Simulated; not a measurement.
# TaF3 (110): surface energy and levels

Program: an electronic-structure code. Level of theory: DFT PBEsol, scalar-relativistic, plane waves, PAW. These are calculated values, not measurements.

## 1. The structure to begin with

It takes space group Pm-3m (No. 221, cubic). Conventional cell: a = 4.076 Å, b = 4.076 Å, c = 4.076 Å, α = 90.00°, β = 90.00°, γ = 90.00°. Around Ta (site symmetry m-3m) lie 6 F at 2.04 Å. F (site symmetry 4/mmm) is surrounded by 2 Ta at 2.04 Å.

Coordinates:

```
CELL_PARAMETERS angstrom
4.07551 0.00000 0.00000
0.00000 4.07551 0.00000
0.00000 0.00000 4.07551
ATOMIC_POSITIONS crystal
Ta 0.00000 0.00000 0.00000
F 0.50000 0.00000 0.00000
F 0.00000 0.50000 0.00000
F 0.00000 0.00000 0.50000
```

This cell was relaxed beforehand with the same method: volume 16.92 Å³/atom, gap on the mesh none (metal).

## 2. Bulk reference on the slab's mesh

File input.yaml:

```yaml
crystal:
  lattice:
    - [4.0755138905, 0.0, 0.0]
    - [0.0, 5.7636470176, 0.0]
    - [0.0, 2.8818235088, 2.8818235088]
  atoms:
    - { symbol: Ta, position: [0.0, 0.0, 0.0] }
    - { symbol: F, position: [0.0, 0.5, 0.5] }
    - { symbol: F, position: [0.0, 0.0, 0.5] }
    - { symbol: F, position: [0.5, 0.0, 0.0] }
basis:
  ecutwfc: 420
kpoints:
  mp_grid: { grid: [9, 6, 12] }
hamiltonian:
  xc: pbesol
scf:
  occupations: { method: gaussian, width: 0.1 }
output:
  forces: true
  stress: true
  eigenvalues: true
```

Q: Estimate wall time and peak memory on 1 thread of an Arm CPU, shared host.

About 6.3 s, with a peak of 0.38 GiB.
